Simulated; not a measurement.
# In3Bi: one cell under several functionals

How much do pressure and electronic structure of In3Bi hang on the functional? The cell is held and solved under LDA, PBEsol, r²SCAN.

Method: DFT, scalar-relativistic, functionals as named in each step.

**1. Starting point**

It takes space group Fm-3m (No. 225, cubic). The conventional cell has a = 7.756 Å, b = 7.756 Å, c = 7.756 Å, α = 90.00°, β = 90.00°, γ = 90.00°. Around Bi (site symmetry m-3m) lie 8 In at 3.36 Å. Around In (site symmetry m-3m) lie 8 In at 3.36 Å. Around In (site symmetry -43m) lie 4 Bi at 3.36 Å and 4 In at 3.36 Å.

Structure file:

```
CELL_PARAMETERS angstrom
0.00000 3.87823 3.87823
3.87823 0.00000 3.87823
3.87823 3.87823 0.00000
ATOMIC_POSITIONS crystal
Bi 0.00000 0.00000 0.00000
In 0.50000 0.50000 0.50000
In 0.25000 0.25000 0.25000
In 0.75000 0.75000 0.75000
```

Atoms are numbered in the order of the input: Bi1, In2, In3, In4.

**2. LDA, LAPW**

Input file input.yaml:

```yaml
crystal:
  lattice:
    - [0.0, 3.8782338856, 3.8782338856]
    - [3.8782338856, 0.0, 3.8782338856]
    - [3.8782338856, 3.8782338856, 0.0]
  atoms:
    - { symbol: Bi, position: [0.0, 0.0, 0.0] }
    - { symbol: In, position: [0.5, 0.5, 0.5] }
    - { symbol: In, position: [0.25, 0.25, 0.25] }
    - { symbol: In, position: [0.75, 0.75, 0.75] }
kpoints:
  mp_grid: { grid: [8, 8, 8] }
  band_path:
    path:
      - [0.0, 0.0, 0.0]
      - [0.5, 0.0, 0.5]
      - [0.625, 0.25, 0.625]
      - [0.375, 0.375, 0.75]
      - [0.0, 0.0, 0.0]
      - [0.5, 0.5, 0.5]
      - [0.5, 0.25, 0.75]
      - [0.5, 0.0, 0.5]
    npoints: 5
scf:
  occupations: { method: fermi_dirac, width: 0.05 }
hamiltonian:
  xc: lda
  pseudopotentials: { kind: all_electron, lapw: { basis_error: 0.001 } }
output:
  forces: true
  stress: true
  eigenvalues: true
```

Command:

```
> dft run input.yaml --threads 1 --pin off --max-ram 4096MiB --backend cpu --events-out ev --progress --plain --runs-dir out
```

Standard output, shortened:

```text
LAPW: plane waves up to 6.620 Å⁻¹, error target 1.0e-3 eV per atom; small_component_spin mean_spin; In in spheres of 1.671 Å, 21 of its electrons in bands, Dirac shells []; Bi in spheres of 1.687 Å, 37 of its electrons in bands, Dirac shells []
[...]
Pseudopotentials: kind: all_electron
Pseudopotential: Bi, LAPW, valence charge 37, Koelling and Harmon's equation, gaussian nucleus
Pseudopotential: In, LAPW, valence charge 21, Koelling and Harmon's equation, gaussian nucleus
Functional definition: SPW92
[...]
Crystal: 4 atoms, lattice volume = 116.663 Å³
Basis set: ecut = 166.98267529400283 eV, 537 PW (Γ), exchange–correlation at level 2
Bands: 60, of which v1, the nominal top of the filled ones, is band 50 counted from 1 (49 counted from 0)
Symmetry: 48 space group operations
Space group: Fm-3m (ITA 225), of the structure as read, at distance tolerance 4.9e-5 Å
k-points: 29 of 512
[...]
SCF iter   1: F=—  HF=-1065111.776246 eV  |F-HF|=—  |Δ(HF+E_count)|=         —  Δρ=4.65e-3  dr2=2.78e-2  ethr=2.77e-5  ⟨swp⟩=3.2  Hψ=11624  notcnv=0
[...]
SCF iter   9: F=-1065111.685240 eV  HF=-1065111.685240 eV  |F-HF|=9.31e-9  |Δ(HF+E_count)|=   1.72e-8  Δρ=4.76e-6  dr2=3.87e-8  ethr=6.01e-10  ⟨swp⟩=2.0  Hψ=5273  notcnv=0
[...]
NSCF: frozen V_eff on 36 k-points
SCF converged after 9 iterations
Free energy (F): -1065111.685240 eV
[...]
E sigma→0 (E₀):  -1065111.676858 eV
Entropy (-TS):   -0.016764 eV (-4.191 meV/atom)
Fermi energy:    12.902803 eV
[...]
--- Forces (eV/Å), atoms counted from 1 ---
  atom   1  Bi    -0.00000000     0.00000000    -0.00000000
  atom   2  In     0.00000000    -0.00000000     0.00000000
  atom   3  In     0.00000000     0.00000000     0.00000000
  atom   4  In     0.00000000    -0.00000000    -0.00000000
[...]
--- Stress (GPa, compression-positive) ---
       -3.912361      -0.000000       0.000000
       -0.000000      -3.912361      -0.000000
        0.000000      -0.000000      -3.912361
  P = ⅓ Tr σ = -3.9124 GPa (-39.124 kbar)
--- Band table (eV; the first three rows and the last of 29) ---
[...]
```

It took 73 s on 1 thread of Intel Xeon at 2.50GHz (Skylake/Cascade Lake), shared host; peak memory 0.5 GiB.

In short: pressure -3.91 GPa; no gap.

**3. LDA, PAW**

input.yaml: that of step 2 with these lines changed.

```diff
@@ -27,3 +27,3 @@
   xc: lda
-  pseudopotentials: { kind: all_electron, lapw: { basis_error: 0.001 } }
+  pseudopotentials: { kind: paw }
 output:
@@ -32 +32,2 @@
   eigenvalues: true
+  efg: { contact_densities: true }
```

Command:

```
> dft run input.yaml --threads 1 --pin off --max-ram 4096MiB --backend cpu --events-out ev --progress --plain --runs-dir out
```

Standard output, shortened:

```text
In, Bi: output.efg is read without spin–orbit coupling, which moves field gradients at and beside such atoms by some per cent and up to a factor of two; PAW files take it under magnetization.noncollinear and magnetization.spin_orbit
[...]
Pseudopotentials: kind: paw
Pseudopotential: Bi, paw, valence charge 15, recommended cutoff 420 eV (normal)
Pseudopotential: In, paw, valence charge 13, recommended cutoff 420 eV (normal)
Functional definition: SPW92
[...]
Crystal: 4 atoms, lattice volume = 116.663 Å³
Basis set: ecut = 420 eV, 2229 PW (Γ)
Bands: 33, of which v1, the nominal top of the filled ones, is band 27 counted from 1 (26 counted from 0)
Symmetry: 48 space group operations
Space group: Fm-3m (ITA 225), of the structure as read, at distance tolerance 4.9e-5 Å
k-points: 29 of 512
[...]
SCF iter   1: F=—  HF=-28457.165224 eV  |F-HF|=—  |Δ(HF+E_count)|=         —  Δρ=6.13e-3  dr2=2.64e-2  ethr=1.77e-3  ⟨swp⟩=7.1  Hψ=4510  notcnv=0
[...]
SCF iter   6: F=-28457.154258 eV  HF=-28457.154258 eV  |F-HF|=3.82e-8  |Δ(HF+E_count)|=   4.24e-7  Δρ=7.64e-6  dr2=6.79e-8  ethr=1.85e-10  ⟨swp⟩=6.2  Hψ=5130  notcnv=0
[...]
NSCF: frozen V_eff on 36 k-points
SCF converged after 6 iterations
Free energy (F): -28457.154258 eV
[...]
E sigma→0 (E₀):  -28457.145877 eV
Entropy (-TS):   -0.016762 eV (-4.191 meV/atom)
Fermi energy:    9.593320 eV
[...]
--- Forces (eV/Å), atoms counted from 1 ---
  atom   1  Bi    -0.00000000     0.00000000     0.00000000
  atom   2  In     0.00000000     0.00000000     0.00000000
  atom   3  In     0.00000000     0.00000000    -0.00000000
  atom   4  In     0.00000000     0.00000000     0.00000000
[...]
--- Stress (GPa, compression-positive) ---
       -3.923678      -0.000000      -0.000000
        0.000000      -3.923678      -0.000000
       -0.000000       0.000000      -3.923678
  P = ⅓ Tr σ = -3.9237 GPa (-39.237 kbar)
--- Band table (eV; the first three rows and the last of 29) ---
[...]
```

Wall time 22 s (1 thread of Intel Xeon at 2.50GHz (Skylake/Cascade Lake), shared host); peak memory 0.51 GiB.

This run gives: pressure -3.92 GPa; no gap.

**4. PBEsol, LAPW**

input.yaml: that of step 3 with these lines changed.

```diff
@@ -26,4 +26,4 @@
 hamiltonian:
-  xc: lda
-  pseudopotentials: { kind: paw }
+  xc: pbesol
+  pseudopotentials: { kind: all_electron, lapw: { basis_error: 0.001 } }
 output:
@@ -32,2 +32 @@
   eigenvalues: true
-  efg: { contact_densities: true }
```

Command:

```
> dft run input.yaml --threads 1 --pin off --max-ram 4096MiB --backend cpu --events-out ev --progress --plain --runs-dir out
```

Standard output, shortened:

```text
LAPW: plane waves up to 6.617 Å⁻¹, error target 1.0e-3 eV per atom; small_component_spin mean_spin; In in spheres of 1.671 Å, 21 of its electrons in bands, Dirac shells []; Bi in spheres of 1.687 Å, 37 of its electrons in bands, Dirac shells []
[...]
Pseudopotentials: kind: all_electron
Pseudopotential: Bi, LAPW, valence charge 37, Koelling and Harmon's equation, gaussian nucleus
Pseudopotential: In, LAPW, valence charge 21, Koelling and Harmon's equation, gaussian nucleus
Functional definition: PBEsol
[...]
Crystal: 4 atoms, lattice volume = 116.663 Å³
Basis set: ecut = 166.79757190788578 eV, 537 PW (Γ), exchange–correlation at level 2
Bands: 60, of which v1, the nominal top of the filled ones, is band 50 counted from 1 (49 counted from 0)
Symmetry: 48 space group operations
Space group: Fm-3m (ITA 225), of the structure as read, at distance tolerance 4.9e-5 Å
k-points: 29 of 512
[...]
SCF iter   9: F=-1065472.058545 eV  HF=-1065472.058545 eV  |F-HF|=7.45e-9  |Δ(HF+E_count)|=   1.90e-7  Δρ=4.94e-6  dr2=4.73e-8  ethr=4.73e-11  ⟨swp⟩=2.0  Hψ=8836  notcnv=0
[...]
NSCF: frozen V_eff on 36 k-points
SCF converged after 9 iterations
Free energy (F): -1065472.058545 eV
[...]
E sigma→0 (E₀):  -1065472.050439 eV
Entropy (-TS):   -0.016213 eV (-4.053 meV/atom)
Fermi energy:    13.091712 eV
[...]
--- Forces (eV/Å), atoms counted from 1 ---
  atom   1  Bi    -0.00000000     0.00000000    -0.00000000
  atom   2  In     0.00000000    -0.00000000     0.00000000
  atom   3  In     0.00000000     0.00000000    -0.00000000
  atom   4  In    -0.00000000     0.00000000    -0.00000000
[...]
--- Stress (GPa, compression-positive) ---
       -2.598305      -0.000000       0.000000
       -0.000000      -2.598305      -0.000000
        0.000000      -0.000000      -2.598305
  P = ⅓ Tr σ = -2.5983 GPa (-25.983 kbar)
--- Band table (eV; the first three rows and the last of 29) ---
[...]
```

Wall time 76 s (1 thread of Intel Xeon at 2.50GHz (Skylake/Cascade Lake), shared host); peak memory 0.51 GiB.

Result: pressure -2.60 GPa; no gap.

**5. PBEsol, PAW**

input.yaml: that of step 4 with these lines changed.

```diff
@@ -27,3 +27,3 @@
   xc: pbesol
-  pseudopotentials: { kind: all_electron, lapw: { basis_error: 0.001 } }
+  pseudopotentials: { kind: paw }
 output:
@@ -32 +32,2 @@
   eigenvalues: true
+  efg: { contact_densities: true }
```

Command:

```
> dft run input.yaml --threads 1 --pin off --max-ram 4096MiB --backend cpu --events-out ev --progress --plain --runs-dir out
```

Standard output, shortened:

```text
In, Bi: output.efg is read without spin–orbit coupling, which moves field gradients at and beside such atoms by some per cent and up to a factor of two; PAW files take it under magnetization.noncollinear and magnetization.spin_orbit
[...]
Pseudopotentials: kind: paw
Pseudopotential: Bi, paw, valence charge 15, recommended cutoff 420 eV (normal)
Pseudopotential: In, paw, valence charge 13, recommended cutoff 420 eV (normal)
Functional definition: PBEsol
[...]
Crystal: 4 atoms, lattice volume = 116.663 Å³
Basis set: ecut = 420 eV, 2229 PW (Γ), exchange–correlation on 80×80×80 points (8 copies of the dense FFT grid, shifted against one another)
Bands: 33, of which v1, the nominal top of the filled ones, is band 27 counted from 1 (26 counted from 0)
Symmetry: 48 space group operations
Space group: Fm-3m (ITA 225), of the structure as read, at distance tolerance 4.9e-5 Å
k-points: 29 of 512
[...]
SCF iter   7: F=-28818.141484 eV  HF=-28818.141484 eV  |F-HF|=9.29e-9  |Δ(HF+E_count)|=   8.40e-8  Δρ=2.94e-6  dr2=1.02e-8  ethr=1.85e-10  ⟨swp⟩=7.1  Hψ=3769  notcnv=0
[...]
NSCF: frozen V_eff on 36 k-points
SCF converged after 7 iterations
Free energy (F): -28818.141484 eV
[...]
E sigma→0 (E₀):  -28818.133378 eV
Entropy (-TS):   -0.016212 eV (-4.053 meV/atom)
Fermi energy:    9.782906 eV
[...]
--- Forces (eV/Å), atoms counted from 1 ---
  atom   1  Bi    -0.00000000     0.00000000    -0.00000000
  atom   2  In     0.00000000    -0.00000000     0.00000000
  atom   3  In     0.00000000     0.00000000    -0.00000000
  atom   4  In    -0.00000000     0.00000000    -0.00000000
[...]
--- Stress (GPa, compression-positive) ---
       -2.606390      -0.000000      -0.000000
       -0.000000      -2.606390       0.000000
        0.000000       0.000000      -2.606390
  P = ⅓ Tr σ = -2.6064 GPa (-26.064 kbar)
--- Band table (eV; the first three rows and the last of 29) ---
[...]
```

It took 22 s on 1 thread of Intel Xeon at 2.50GHz (Skylake/Cascade Lake), shared host; peak memory 0.54 GiB.

In short: pressure -2.61 GPa; no gap.

**6. r²SCAN, PAW**

input.yaml: that of step 5 with these lines changed.

```diff
@@ -26,3 +26,3 @@
 hamiltonian:
-  xc: pbesol
+  xc: r2scan
   pseudopotentials: { kind: paw }
```

Command:

```
> dft run input.yaml --threads 1 --pin off --max-ram 4096MiB --backend cpu --events-out ev --progress --plain --runs-dir out
```

Standard output, shortened:

```text
In, Bi: output.efg is read without spin–orbit coupling, which moves field gradients at and beside such atoms by some per cent and up to a factor of two; PAW files take it under magnetization.noncollinear and magnetization.spin_orbit
[...]
Pseudopotentials: kind: paw
Pseudopotential: Bi, paw, valence charge 15, recommended cutoff 500 eV (meta_gga)
Pseudopotential: In, paw, valence charge 13, recommended cutoff 500 eV (meta_gga)
Functional definition: r2SCAN
[...]
Crystal: 4 atoms, lattice volume = 116.663 Å³
Basis set: ecut = 500 eV, 2891 PW (Γ), exchange–correlation on 160×160×160 points (64 copies of the dense FFT grid, shifted against one another)
Bands: 33, of which v1, the nominal top of the filled ones, is band 27 counted from 1 (26 counted from 0)
Symmetry: 48 space group operations
Space group: Fm-3m (ITA 225), of the structure as read, at distance tolerance 4.9e-5 Å
[...]
SCF iter   7: F=-29246.327667 eV  HF=-29246.327667 eV  |F-HF|=1.72e-8  |Δ(HF+E_count)|=   1.64e-7  Δρ=4.14e-6  dr2=2.61e-8  dr2_τ=3.59e-10  ethr=1.85e-10  ⟨swp⟩=8.2  Hψ=4537  notcnv=0
[...]
NSCF: frozen V_eff on 36 k-points
SCF converged after 7 iterations
Free energy (F): -29246.327667 eV
[...]
E sigma→0 (E₀):  -29246.319998 eV
Entropy (-TS):   -0.015339 eV (-3.835 meV/atom)
Fermi energy:    9.918263 eV
[...]
--- Forces (eV/Å), atoms counted from 1 ---
  atom   1  Bi    -0.00000000     0.00000000     0.00000000
  atom   2  In     0.00000000    -0.00000000    -0.00000000
  atom   3  In     0.00000000     0.00000000    -0.00000000
  atom   4  In     0.00000000     0.00000000     0.00000000
[...]
--- Stress (GPa, compression-positive) ---
       -1.138162       0.000000       0.000000
       -0.000000      -1.138162      -0.000000
       -0.000000       0.000000      -1.138162
  P = ⅓ Tr σ = -1.1382 GPa (-11.382 kbar)
--- Band table (eV; the first three rows and the last of 29) ---
[...]
```

Run time: 42 s. Hardware: 1 thread of Intel Xeon at 2.50GHz (Skylake/Cascade Lake), shared host; peak memory 0.77 GiB.

In short: pressure -1.14 GPa; no gap.

**7. Comparison**

```
         run  pressure (GPa)  SCF cycles  time
   LDA, LAPW           -3.91           9  73 s
    LDA, PAW           -3.92           6  22 s
PBEsol, LAPW           -2.60           9  76 s
 PBEsol, PAW           -2.61           7  22 s
 r²SCAN, PAW           -1.14           7  42 s
```

**8. What came out**

```
               quantity      value
   pressure, LDA (LAPW)  -3.91 GPa
pressure, PBEsol (LAPW)  -2.60 GPa
```

In words: LAPW pressures run LDA (-3.9 GPa) < PBEsol (-2.6 GPa); a lower pressure means a smaller equilibrium volume. PAW stays within 0.01 GPa of LAPW; they differ most under LDA. Spin-orbit coupling is left out, though the cell holds Bi.
